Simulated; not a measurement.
# Ba: candidate structures

2 trial structures of Ba are relaxed, then compared.

Computed with an electronic-structure code (DFT r2SCAN, scalar-relativistic, plane waves, PAW, unless a step's input says otherwise).

### Step 1. Starting point

The structure is trigonal, space group R-3m (No. 166). The conventional cell has a = 5.531 Å, b = 5.531 Å, c = 15.385 Å, α = 90.00°, β = 90.00°, γ = 120.00°. Ba (site symmetry 3m) is surrounded by 3 Ba at 3.70 Å.

Structure file:

```
Ba
1.0
     2.76558    1.59671    5.12844
    -2.76558    1.59671    5.12844
     0.00000   -3.19342    5.12844
Ba
2
Direct
  0.22754 0.22754 0.22754
  0.77246 0.77246 0.77246
```

This is candidate A: grey arsenic (A7) type (R-3m, No. 166).

### Step 2. Probe: one point at the start (candidate A)

Contents of input.yaml:

```yaml
crystal:
  lattice:
    - [2.765579814, 1.5967082501, 5.1284361912]
    - [-2.765579814, 1.5967082501, 5.1284361912]
    - [0.0, -3.1934165002, 5.1284361912]
  atoms:
    - { symbol: Ba, position: [0.22754, 0.22754, 0.22754] }
    - { symbol: Ba, position: [0.77246, 0.77246, 0.77246] }
basis:
  ecutwfc: 500
kpoints:
  mp_grid: { grid: [6, 6, 6] }
hamiltonian:
  xc: r2scan
scf:
  occupations: { method: gaussian, width: 0.1 }
  lower_state_search: "off"
output:
  forces: true
  stress: true
  eigenvalues: true
```

The program printed, cut to the lines that bear on the results:

```text
Warning: RAYON_NUM_THREADS=1 ignored (pool sized by the plan → 1); use --threads N
[...]
Pseudopotentials: kind: paw
Pseudopotential: Ba, paw, valence charge 10, recommended cutoff 500 eV (meta_gga), Ba.paw
Functional definition: r2SCAN
[...]
Crystal: 2 atoms, lattice volume = 135.878 Å³
Basis set: ecut = 500 eV, 3385 PW (Γ), exchange–correlation on 180×180×180 points (64 copies of the dense FFT grid, shifted against one another)
Bands: 14, of which v1, the nominal top of the filled ones, is band 10 counted from 1 (9 counted from 0)
Symmetry: 12 space group operations
Space group: R-3m (ITA 166), of the structure as read, at distance tolerance 5.1e-5 Å
k-points: 32 of 216
[...]
SCF converged after 7 iterations
Free energy (F): -11928.147773 eV
[...]
E sigma→0 (E₀):  -11928.145301 eV
Entropy (-TS):   -0.004943 eV (-2.471 meV/atom)
Fermi energy:    5.200788 eV
[...]
--- Forces (eV/Å), atoms counted from 1 ---
  atom   1  Ba    -0.00000000    -0.00000000     0.73635479
  atom   2  Ba     0.00000000     0.00000000    -0.73635479
[...]
--- Stress (GPa, compression-positive) ---
       -0.881772       0.000000      -0.000000
        0.000000      -0.881772       0.000000
       -0.000000       0.000000      -1.477965
  P = ⅓ Tr σ = -1.0805 GPa (-10.805 kbar)
--- Band table (eV; the first three rows and the last of 32) ---
  k-point 0: bands = ["-25.1898", "-24.9872", "-10.1487", "-10.1487", "-10.0657", "-9.6749", "-9.5981", "-9.5981", "2.7032", "5.2234", "5.4206", "5.4206", "5.6982", "5.6982"]
[...]
```

Run time: 6.1 s. Hardware: 1 thread of an x86-64 CPU, shared host; peak memory 0.85 GiB.

Read-out: pressure -1.1 GPa, largest force 0.74 eV/Å, gap on this mesh none (metal). With stress or forces this large, a rough relaxation on a coarse mesh goes ahead of the careful one.

### Step 3. Coarse relaxation (candidate A)

Edit input.yaml of step 2 so:

```diff
@@ -21 +21,6 @@
   eigenvalues: true
+relax:
+  adjacent_minimum: "off"
+  f_tol: 0.04
+  max_steps: 70
+  cell: { stress_tol: 0.4 }
```

The program printed:

```text
Warning: RAYON_NUM_THREADS=1 ignored (pool sized by the plan → 1); use --threads N
Engine: dft, x86_64-unknown-linux-gnu
[... 3 set-up lines as earlier in the session ...]
  parameter k0 = 0.174
  parameter k1 = 0.065
  parameter a1 = 4.9479
  exchange = r2scan_x(k0 = k0, k1 = k1, a1 = a1)
  correlation = r2scan_c
Crystal: 2 atoms, lattice volume = 135.878 Å³
Basis set: ecut = 500 eV, 3385 PW (Γ), exchange–correlation on 180×180×180 points (64 copies of the dense FFT grid, shifted against one another)
Bands: 14, of which v1, the nominal top of the filled ones, is band 10 counted from 1 (9 counted from 0)
[... 2 set-up lines as earlier in the session ...]
k-points: 32 of 216
Non-local potential: Ba, projectors of the file, l = 0: 3, l = 1: 2, l = 2: 2, l = 3: 2
PAW form: soft (Blöchl's): semilocal exchange-correlation on the pseudo side does not see the compensation charge
PAW frozen core: Ba, regenerated for the run's functional (the file was generated under x = pbe(κ = 0.804, μ = 0.2195149727645171), c = pbe(β = 0.06672455060314922))
PAW one-centre angular grid: Ba, 302 points (default); XC on 160 Gauss nodes
Initial density: superposition of atomic densities (neutral atoms: chi_scale 0, normalization atom), corrected by the library's trained network
Initial wavefunctions: pseudopotential atomic-orbital guess
Functional: x = r2scan, c = r2scan; τ floored in thin density (d = 2e-4 eV/Å³)
SCF iter   1: F=-11928.120925 eV  HF=-11928.045439 eV  |F-HF|=7.55e-2  |Δ(HF+E_count)|=         —  Δρ=4.70e-3  dr2=6.95e-2  dr2_τ=2.96e-3  ethr=1.77e-3  ⟨swp⟩=8.8  Hψ=3296  notcnv=0
preconditioner: auto → Kerker (q_TF=auto, 1.982 Å⁻¹)  [metal: Δε(μ)=0.071 eV  Ē_g=1.810 eV  σ=0.100 eV  W_gap=0.38  n_scr=14 (ndim 8)  ℏωp=6.4 eV  f_vac=0.000  D(μ)=1.00/eV (n_scr^D=0)]
SCF iter   2: F=-11928.139865 eV  HF=-11928.151702 eV  |F-HF|=1.18e-2  |Δ(HF+E_count)|=   1.06e-1  Δρ=3.24e-3  dr2=3.80e-2  dr2_τ=4.64e-4  ethr=3.48e-4  ⟨swp⟩=2.2  Hψ=1207  notcnv=0
SCF iter   3: F=-11928.147264 eV  HF=-11928.147720 eV  |F-HF|=4.56e-4  |Δ(HF+E_count)|=   3.98e-3  Δρ=8.53e-4  dr2=3.08e-3  dr2_τ=5.36e-5  ethr=1.90e-4  ⟨swp⟩=2.1  Hψ=945  notcnv=0
SCF iter   4: F=-11928.147750 eV  HF=-11928.147775 eV  |F-HF|=2.50e-5  |Δ(HF+E_count)|=   5.50e-5  Δρ=1.99e-4  dr2=1.07e-4  dr2_τ=3.46e-6  ethr=1.54e-5  ⟨swp⟩=3.0  Hψ=870  notcnv=0
SCF iter   5: F=-11928.147763 eV  HF=-11928.147761 eV  |F-HF|=1.77e-6  |Δ(HF+E_count)|=   1.42e-5  Δρ=2.98e-5  dr2=1.52e-6  dr2_τ=1.73e-7  ethr=5.37e-7  ⟨swp⟩=2.1  Hψ=656  notcnv=0
SCF iter   6: F=-11928.147773 eV  HF=-11928.147773 eV  |F-HF|=7.98e-8  |Δ(HF+E_count)|=   1.15e-5  Δρ=8.27e-6  dr2=1.86e-7  dr2_τ=1.07e-9  ethr=7.62e-9  ⟨swp⟩=2.2  Hψ=713  notcnv=0
SCF iter   7: F=-11928.147773 eV  HF=-11928.147773 eV  |F-HF|=2.29e-10  |Δ(HF+E_count)|=   1.16e-7  Δρ=1.66e-6  dr2=8.13e-9  dr2_τ=2.73e-10  ethr=5.00e-10  ⟨swp⟩=7.1  Hψ=2504  notcnv=0
SCF 1 converged in 7 iterations: F = -11928.147773 eV  dr2 = 8.13e-9
relax step   1: F+E_penalty+E_count = -11928.14777269 eV  Δ(F+E_penalty+E_count) = +0.000e0 eV  max|allowed force component| = 7.364e-1 eV/Å  Δτ_max = 0.0000 Å  P = -1.081 GPa  Ω = 135.878 Å³  (7 SCF iters, dr2 threshold 1.00e-7 eV, accepted)
Crystal: 2 atoms, lattice volume = 125.571 Å³
Basis set: ecut = 500 eV, 3193 PW (Γ), exchange–correlation on 180×180×180 points (64 copies of the dense FFT grid, shifted against one another)
Initial density: handed on by an earlier stage of this run
Initial wavefunctions: those handed on with the density
iter 1 solved again at ethr=9.62e-5 eV; its pass at ethr=3.10e-3 eV (dr2=1.92e-2 eV) is discarded
SCF iter   1: F=-11928.332643 eV  HF=-11928.483967 eV  |F-HF|=1.51e-1  |Δ(HF+E_count)|=         —  Δρ=3.69e-3  dr2=2.03e-2  dr2_τ=2.01e-1  ethr=9.62e-5  ⟨swp⟩=1.6  Hψ=3998  notcnv=0
preconditioner: auto → none  [insulator: Δε(μ)=0.147 eV  Ē_g=1.803 eV  σ=0.100 eV  W_gap=0.70  n_scr=14 (ndim 8)  ℏωp=6.6 eV  f_vac=0.000  D(μ)=0.90/eV (n_scr^D=0)  ε∞_Penn≈14.5]
SCF iter   2: F=-11928.384775 eV  HF=-11928.385520 eV  |F-HF|=7.45e-4  |Δ(HF+E_count)|=   9.84e-2  Δρ=2.39e-3  dr2=9.54e-3  dr2_τ=6.18e-4  ethr=9.62e-5  ⟨swp⟩=3.1  Hψ=1186  notcnv=0
SCF iter   3: F=-11928.387236 eV  HF=-11928.386362 eV  |F-HF|=8.74e-4  |Δ(HF+E_count)|=   8.42e-4  Δρ=1.36e-3  dr2=2.02e-3  dr2_τ=1.06e-4  ethr=4.77e-5  ⟨swp⟩=2.3  Hψ=845  notcnv=0
SCF iter   4: F=-11928.387679 eV  HF=-11928.387643 eV  |F-HF|=3.55e-5  |Δ(HF+E_count)|=   1.28e-3  Δρ=1.87e-4  dr2=7.91e-5  dr2_τ=4.39e-6  ethr=1.01e-5  ⟨swp⟩=2.0  Hψ=833  notcnv=0
SCF iter   5: F=-11928.387714 eV  HF=-11928.387712 eV  |F-HF|=1.78e-6  |Δ(HF+E_count)|=   6.91e-5  Δρ=6.70e-5  dr2=9.75e-6  dr2_τ=2.66e-7  ethr=3.96e-7  ⟨swp⟩=2.0  Hψ=709  notcnv=0
SCF iter   6: F=-11928.387718 eV  HF=-11928.387718 eV  |F-HF|=4.48e-7  |Δ(HF+E_count)|=   5.66e-6  Δρ=2.16e-5  dr2=1.02e-6  dr2_τ=2.32e-8  ethr=4.88e-8  ⟨swp⟩=2.0  Hψ=701  notcnv=0
SCF iter   7: F=-11928.387719 eV  HF=-11928.387719 eV  |F-HF|=9.16e-9  |Δ(HF+E_count)|=   7.83e-7  Δρ=2.82e-6  dr2=1.55e-8  dr2_τ=3.20e-10  ethr=1.00e-9  ⟨swp⟩=7.2  Hψ=2582  notcnv=0
SCF 2 converged in 7 iterations: F = -11928.387719 eV  dr2 = 1.55e-8
relax step   2: F+E_penalty+E_count = -11928.38771872 eV  Δ(F+E_penalty+E_count) = -2.399e-1 eV  max|allowed force component| = 4.069e-1 eV/Å  Δτ_max = 0.1632 Å  P = -0.443 GPa  Ω = 125.571 Å³  energy of the carried Pulay correction = +8.627e-5 eV  (7 SCF iters, dr2 threshold 2.00e-7 eV, accepted)
Crystal: 2 atoms, lattice volume = 117.558 Å³
Basis set: ecut = 500 eV, 3007 PW (Γ), exchange–correlation on 180×180×180 points (64 copies of the dense FFT grid, shifted against one another)
iter 1 solved again at ethr=1.49e-4 eV; its pass at ethr=3.10e-3 eV (dr2=2.97e-2 eV) is discarded
SCF iter   1: F=-11928.412203 eV  HF=-11928.461628 eV  |F-HF|=4.94e-2  |Δ(HF+E_count)|=         —  Δρ=4.73e-3  dr2=3.03e-2  dr2_τ=2.75e-1  ethr=1.49e-4  ⟨swp⟩=1.3  Hψ=3926  notcnv=0
preconditioner: auto → Kerker (q_TF=auto, 2.031 Å⁻¹)  [metal: Δε(μ)=0.087 eV  Ē_g=1.845 eV  σ=0.100 eV  W_gap=0.42  n_scr=14 (ndim 8)  ℏωp=6.8 eV  f_vac=0.000  D(μ)=1.18/eV (n_scr^D=2)]
SCF iter   2: F=-11928.476445 eV  HF=-11928.472256 eV  |F-HF|=4.19e-3  |Δ(HF+E_count)|=   1.06e-2  Δρ=2.99e-3  dr2=6.62e-3  dr2_τ=8.39e-4  ethr=1.49e-4  ⟨swp⟩=2.8  Hψ=1104  notcnv=0
SCF iter   3: F=-11928.477698 eV  HF=-11928.476898 eV  |F-HF|=8.00e-4  |Δ(HF+E_count)|=   4.64e-3  Δρ=1.32e-3  dr2=1.66e-3  dr2_τ=4.94e-5  ethr=3.31e-5  ⟨swp⟩=3.0  Hψ=841  notcnv=0
SCF iter   4: F=-11928.478102 eV  HF=-11928.478064 eV  |F-HF|=3.87e-5  |Δ(HF+E_count)|=   1.17e-3  Δρ=2.21e-4  dr2=1.14e-4  dr2_τ=1.13e-6  ethr=8.30e-6  ⟨swp⟩=2.0  Hψ=826  notcnv=0
SCF iter   5: F=-11928.478127 eV  HF=-11928.478134 eV  |F-HF|=7.60e-6  |Δ(HF+E_count)|=   7.09e-5  Δρ=7.81e-5  dr2=2.78e-5  dr2_τ=3.17e-7  ethr=5.71e-7  ⟨swp⟩=2.0  Hψ=698  notcnv=0
SCF iter   6: F=-11928.478132 eV  HF=-11928.478134 eV  |F-HF|=2.82e-6  |Δ(HF+E_count)|=   8.69e-8  Δρ=5.39e-5  dr2=1.10e-5  dr2_τ=1.75e-7  ethr=1.39e-7  ⟨swp⟩=1.0  Hψ=448  notcnv=0
SCF iter   7: F=-11928.478134 eV  HF=-11928.478135 eV  |F-HF|=6.59e-7  |Δ(HF+E_count)|=   6.47e-7  Δρ=2.91e-5  dr2=3.05e-6  dr2_τ=3.96e-8  ethr=5.51e-8  ⟨swp⟩=2.0  Hψ=692  notcnv=0
SCF iter   8: F=-11928.478135 eV  HF=-11928.478135 eV  |F-HF|=1.78e-7  |Δ(HF+E_count)|=   2.90e-7  Δρ=1.24e-5  dr2=6.13e-7  dr2_τ=7.72e-9  ethr=1.53e-8  ⟨swp⟩=2.8  Hψ=721  notcnv=0
SCF iter   9: F=-11928.478135 eV  HF=-11928.478135 eV  |F-HF|=5.44e-8  |Δ(HF+E_count)|=   1.20e-8  Δρ=7.55e-6  dr2=2.18e-7  dr2_τ=2.76e-9  ethr=1.00e-9  ⟨swp⟩=5.7  Hψ=2144  notcnv=0
SCF iter  10: F=-11928.478135 eV  HF=-11928.478135 eV  |F-HF|=1.73e-10  |Δ(HF+E_count)|=   1.51e-8  Δρ=3.40e-7  dr2=1.78e-10  dr2_τ=6.34e-12  ethr=1.00e-9  ⟨swp⟩=5.0  Hψ=1872  notcnv=0
SCF 3 converged in 10 iterations: F = -11928.478135 eV  dr2 = 1.78e-10
relax step   3: F+E_penalty+E_count = -11928.47813530 eV  Δ(F+E_penalty+E_count) = -9.042e-2 eV  max|allowed force component| = 2.725e-2 eV/Å  Δτ_max = 0.1944 Å  P = +0.284 GPa  Ω = 117.558 Å³  energy of the carried Pulay correction = +1.582e-4 eV  (10 SCF iters, dr2 threshold 2.00e-7 eV, accepted)
[... from here on, the SCF cycles and remarks between the steps are left out ...]
relax step   4: F+E_penalty+E_count = -11928.49072091 eV  Δ(F+E_penalty+E_count) = -1.259e-2 eV  max|allowed force component| = 5.062e-2 eV/Å  Δτ_max = 0.0084 Å  P = +0.191 GPa  Ω = 119.126 Å³  energy of the carried Pulay correction = +1.438e-4 eV  (5 SCF iters, dr2 threshold 2.00e-7 eV, accepted)
relax step   5: F+E_penalty+E_count = -11928.52645967 eV  Δ(F+E_penalty+E_count) = -3.574e-2 eV  max|allowed force component| = 2.431e-2 eV/Å  Δτ_max = 0.0122 Å  P = +0.100 GPa  Ω = 121.952 Å³  energy of the carried Pulay correction = +1.182e-4 eV  (6 SCF iters, dr2 threshold 2.00e-7 eV, accepted)
relax step   6: F+E_penalty+E_count = -11928.56507778 eV  Δ(F+E_penalty+E_count) = -3.862e-2 eV  max|allowed force component| = 4.503e-3 eV/Å  Δτ_max = 0.0069 Å  P = +0.197 GPa  Ω = 123.322 Å³  energy of the carried Pulay correction = +1.060e-4 eV  (6 SCF iters, dr2 threshold 2.00e-7 eV, accepted)
relax step   7: F+E_penalty+E_count = -11928.60694524 eV  Δ(F+E_penalty+E_count) = -4.187e-2 eV  max|allowed force component| = 2.468e-5 eV/Å  Δτ_max = 0.0014 Å  P = +0.252 GPa  Ω = 124.741 Å³  energy of the carried Pulay correction = +9.352e-5 eV  (6 SCF iters, dr2 threshold 2.00e-7 eV, accepted)
relax step   8: F+E_penalty+E_count = -11928.65297176 eV  Δ(F+E_penalty+E_count) = -4.603e-2 eV  max|allowed force component| = 1.746e-3 eV/Å  Δτ_max = 0.0004 Å  P = +0.298 GPa  Ω = 126.011 Å³  energy of the carried Pulay correction = +8.245e-5 eV  (7 SCF iters, dr2 threshold 2.00e-7 eV, accepted)
relax step   9: F+E_penalty+E_count = -11928.70260349 eV  Δ(F+E_penalty+E_count) = -4.963e-2 eV  max|allowed force component| = 1.354e-3 eV/Å  Δτ_max = 0.0001 Å  P = +0.324 GPa  Ω = 127.020 Å³  energy of the carried Pulay correction = +7.373e-5 eV  (6 SCF iters, dr2 threshold 2.00e-7 eV, accepted)
relax step  10: F+E_penalty+E_count = -11928.74951499 eV  Δ(F+E_penalty+E_count) = -4.691e-2 eV  max|allowed force component| = 1.912e-3 eV/Å  Δτ_max = 0.0001 Å  P = +0.316 GPa  Ω = 127.792 Å³  energy of the carried Pulay correction = +6.711e-5 eV  (9 SCF iters, dr2 threshold 2.00e-7 eV, accepted)
relax step  11: F+E_penalty+E_count = -11928.78771776 eV  Δ(F+E_penalty+E_count) = -3.820e-2 eV  max|allowed force component| = 4.326e-3 eV/Å  Δτ_max = 0.0006 Å  P = +0.270 GPa  Ω = 128.804 Å³  energy of the carried Pulay correction = +5.849e-5 eV  (9 SCF iters, dr2 threshold 2.00e-7 eV, accepted)
relax step  12: F+E_penalty+E_count = -11928.81183353 eV  Δ(F+E_penalty+E_count) = -2.412e-2 eV  max|allowed force component| = 1.880e-3 eV/Å  Δτ_max = 0.0005 Å  P = +0.097 GPa  Ω = 130.307 Å³  energy of the carried Pulay correction = +4.580e-5 eV  (9 SCF iters, dr2 threshold 2.00e-7 eV, accepted)
relax step  13: F+E_penalty+E_count = -11928.81526797 eV  Δ(F+E_penalty+E_count) = -3.434e-3 eV  max|allowed force component| = 1.858e-4 eV/Å  Δτ_max = 0.0004 Å  P = +0.006 GPa  Ω = 130.855 Å³  energy of the carried Pulay correction = +4.121e-5 eV  (10 SCF iters, dr2 threshold 2.00e-7 eV, accepted)
relax step  14: F+E_penalty+E_count = -11928.83246519 eV  Δ(F+E_penalty+E_count) = -1.720e-2 eV  max|allowed force component| = 1.931e-4 eV/Å  Δτ_max = 0.0000 Å  P = +0.156 GPa  Ω = 130.855 Å³  stress off target by 5.12e-1 GPa  SCF on the basis re-selected at this cell (its energy is not comparable with the rows above)  (7 SCF iters)
relax step  15: F+E_penalty+E_count = -11928.83841543 eV  Δ(F+E_penalty+E_count) = -5.950e-3 eV  max|allowed force component| = 3.062e-2 eV/Å  Δτ_max = 0.0092 Å  P = +0.043 GPa  Ω = 132.452 Å³  energy of the carried Pulay correction = -1.868e-5 eV  (8 SCF iters, dr2 threshold 2.00e-7 eV, accepted)
relax step  16: F+E_penalty+E_count = -11928.83468785 eV  Δ(F+E_penalty+E_count) = +3.728e-3 eV  max|allowed force component| = 9.952e-2 eV/Å  Δτ_max = 0.0415 Å  P = -0.022 GPa  Ω = 133.645 Å³  energy of the carried Pulay correction = -3.254e-5 eV  (10 SCF iters, rejected (line search))
relax step  17: F+E_penalty+E_count = -11928.83971233 eV  Δ(F+E_penalty+E_count) = -1.297e-3 eV  max|allowed force component| = 3.053e-4 eV/Å  Δτ_max = 0.0092 Å  P = +0.007 GPa  Ω = 133.004 Å³  energy of the carried Pulay correction = -2.511e-5 eV  (10 SCF iters, accepted)
iter 1 solved again at ethr=4.54e-8 eV; its pass at ethr=3.10e-3 eV (dr2=9.08e-6 eV) is discarded
SCF iter   1: F=-11928.839767 eV  HF=-11928.839767 eV  |F-HF|=1.19e-7  |Δ(HF+E_count)|=         —  Δρ=5.85e-6  dr2=4.17e-9  dr2_τ=1.11e-8  ethr=4.54e-8  ⟨swp⟩=3.6  Hψ=4924  notcnv=0
preconditioner: auto → Kerker (q_TF=auto, 1.990 Å⁻¹)  [metal: Δε(μ)=0.004 eV  Ē_g=1.749 eV  σ=0.100 eV  W_gap=0.02  n_scr=22 (ndim 8)  ℏωp=6.4 eV  f_vac=0.000  D(μ)=5.49/eV (n_scr^D=36)]
SCF iter   2: F=-11928.839742 eV  HF=-11928.839742 eV  |F-HF|=2.14e-8  |Δ(HF+E_count)|=   2.53e-5  Δρ=3.15e-6  dr2=1.45e-9  dr2_τ=2.70e-9  ethr=2.09e-11  ⟨swp⟩=3.3  Hψ=946  notcnv=0
SCF iter   3: F=-11928.839742 eV  HF=-11928.839742 eV  |F-HF|=1.04e-10  |Δ(HF+E_count)|=   2.30e-8  Δρ=1.93e-7  dr2=7.79e-11  dr2_τ=3.19e-11  ethr=6.40e-12  ⟨swp⟩=5.8  Hψ=1936  notcnv=0
SCF 18 converged in 3 iterations: F = -11928.839742 eV  dr2 = 7.79e-11
relax step  18: F+E_penalty+E_count = -11928.83974153 eV  Δ(F+E_penalty+E_count) = -2.920e-5 eV  max|allowed force component| = 2.952e-4 eV/Å  Δτ_max = 0.0000 Å  P = +0.007 GPa  Ω = 133.004 Å³  stress off target by 3.52e-2 GPa  SCF on the basis re-selected at this cell (its energy is not comparable with the rows above)  (3 SCF iters)
basis re-selected at this cell: Δ(F+E_penalty+E_count) = -2.920e-5 eV, ΔP = +0.000 GPa vs the last step (what re-selecting the basis moved, of the pressure what is left beyond the Pulay correction that the steps carried, after the strain that the cell walked since its last selection, with what the two solves' SCF thresholds leave and, on support functions, any second-order correction that the steps lacked; it is no measure of the basis error at this ecutwfc). This SCF's stress stands 3.52e-2 GPa from its target on what of the cell is left free (relax.cell.stress_tol is 4.00e-1 GPa) and its largest allowed force component is 2.95e-4 eV/Å (relax.f_tol is 4.00e-2 eV/Å): within both
SCF converged after 3 iterations
Free energy (F): -11928.839742 eV
Harris-Foulkes:  -11928.839742 eV  (|F-HF|=1.04e-10)
Internal energy: -11928.812271 eV  (E = F + TS)
E sigma→0 (E₀):  -11928.826006 eV
Entropy (-TS):   -0.027471 eV (-13.735 meV/atom)
Fermi energy:    5.651031 eV
--- Per-component energies (eV) ---
  E_band       = -189.291180
  E_kinetic    = 332.036445
  E_local      = -778.647309  (includes V_loc(G=0)·N_el)
  E_nonlocal   = 111.578103
  E_hartree    = 245.466975
  E_xc         = -309.689902
  E_vxc        = -288.988278  (∫ρ·V_xc dr)
  E_paw        = -10503.152100  (= ΣΔE_a)
  E_vpaw       = -70.588623  (= ΣTr[D̂ρ^β])
  E_aug_tail   = -0.000002  (compensation charges beyond the density's cutoff)
  E_vtau       = 14.384614  (kinetic-family band-sum trace: ∫τ·v_τ [+ j·A + Jᵃ·Aᵃ] dr)
  E_ewald      = -1026.545313
  E_core_change = 0.140832  (= ΣΔE_core)
  E_smearing   = -0.027471  (= −TS)
  E_closure    = 0.000000  (closes the sum)
  Σ components = -11928.839742   (vs F -11928.839742, Δ=0.00e0)
--- Forces (eV/Å), atoms counted from 1 ---
  atom   1  Ba    -0.00000000    -0.00000000     0.00029522
  atom   2  Ba     0.00000000     0.00000000    -0.00029522
  max |Σ_I F_I| component: 1.69e-21 eV/Å
--- Stress (GPa, compression-positive) ---
       -0.007373       0.000000       0.000000
        0.000000      -0.007373       0.000000
        0.000000       0.000000       0.035222
  P = ⅓ Tr σ = 0.0068 GPa (0.068 kbar)
--- Band table (eV; the first three rows and the last of 32) ---
  k-point 0: bands = ["-24.4655", "-24.4316", "-9.4424", "-9.0959", "-9.0959", "-9.0461", "-9.0461", "-9.0458", "2.6773", "4.6590", "6.3685", "7.3452", "7.3452", "7.5058"]
  k-point 1: bands = ["-24.4574", "-24.4280", "-9.4047", "-9.1711", "-9.1321", "-9.1108", "-9.0678", "-9.0614", "3.1086", "5.0668", "6.0460", "6.8848", "6.9792", "7.6889"]
  k-point 2: bands = ["-24.4394", "-24.4224", "-9.3165", "-9.3094", "-9.2978", "-9.1379", "-9.1130", "-9.1119", "4.1579", "5.6369", "5.6717", "6.2579", "6.5602", "7.1216"]
  k-point 31: bands = ["-24.4486", "-24.4486", "-9.2502", "-9.2500", "-9.0712", "-9.0712", "-9.0711", "-9.0711", "3.6302", "3.6303", "6.5942", "6.5950", "7.6703", "7.6703"]
--- Relaxed structure (16 steps of the walk, 15 accepted, 2 SCFs on fresh bases) ---
  F+E_penalty+E_count = -11928.83974153 eV   max|allowed force component| = 2.952e-4 eV/Å   (the final SCF, on the basis selected at the relaxed cell)
  cell:  # Å, volume = 133.0038 Å³
    - [2.26956580023097, 1.310334425706919, 7.453976203969103]
    - [-2.26956580023097, 1.310334425706919, 7.453976203969103]
    - [-8.872491189155488e-33, -2.6206688514138383, 7.453976203969103]
  atoms:
    - { symbol: Ba, position: [0.24999403102442935, 0.24999403102442935, 0.24999403102442933] }
    - { symbol: Ba, position: [0.7500059689755709, 0.7500059689755709, 0.7500059689755708] }
```

It took 2.4 min on 1 thread of an x86-64 CPU, shared host; peak memory 1.5 GiB.

Relaxation path:

```
step  energy from step 1 (eV/cell)  largest force component (eV/Å)  pressure (GPa)  volume (Å³)
   1                        0.0000                          0.7364           -1.08       135.88
   2                       -0.2399                          0.4069           -0.44       125.57
   3                       -0.3304                          0.0273            0.28       117.56
   4                       -0.3429                          0.0506            0.19       119.13
   5                       -0.3787                          0.0243            0.10       121.95
   6                       -0.4173                          0.0045            0.20       123.32
   7                       -0.4592                          0.0000            0.25       124.74
   8                       -0.5052                          0.0017            0.30       126.01
   9                       -0.5548                          0.0014            0.32       127.02
  10                       -0.6017                          0.0019            0.32       127.79
  11                       -0.6399                          0.0043            0.27       128.80
  12                       -0.6641                          0.0019            0.10       130.31
  13                       -0.6675                          0.0002            0.01       130.86
  14                       -0.6847                          0.0002            0.16       130.86
  15                       -0.6906                          0.0306            0.04       132.45
  16                       -0.6869                          0.0995           -0.02       133.64
  17                       -0.6919                          0.0003            0.01       133.00
  18                       -0.6920                          0.0003            0.01       133.00
```

Step 1 is the start. Steps 14, 18 each repeat the geometry before them on a plane-wave basis chosen anew, so the energy can jump there without any move. The walk judges its steps with a correction for the finite basis (Pulay term) that this column leaves out, so accepted steps can climb here and lower ones be refused.

Lengths and angles in the start's conventional setting:

|  | before | after | change |
| --- | --- | --- | --- |
| a (Å) | 5.531 | 4.539 | -17.9 % |
| b (Å) | 5.531 | 4.539 | -17.9 % |
| c (Å) | 15.385 | 22.362 | +45.3 % |
| volume (Å³/atom) | 67.94 | 66.50 | -2.1 % |
| shortest distance (Å) | 3.702 | 4.539 | +22.6 % |
| space group (0.01 Å) | R-3m | R-3m | same |

Forces and stress were held to the start's 12 operations: a distortion of lower symmetry was not tested.

(Continued in part 2 of 3.)
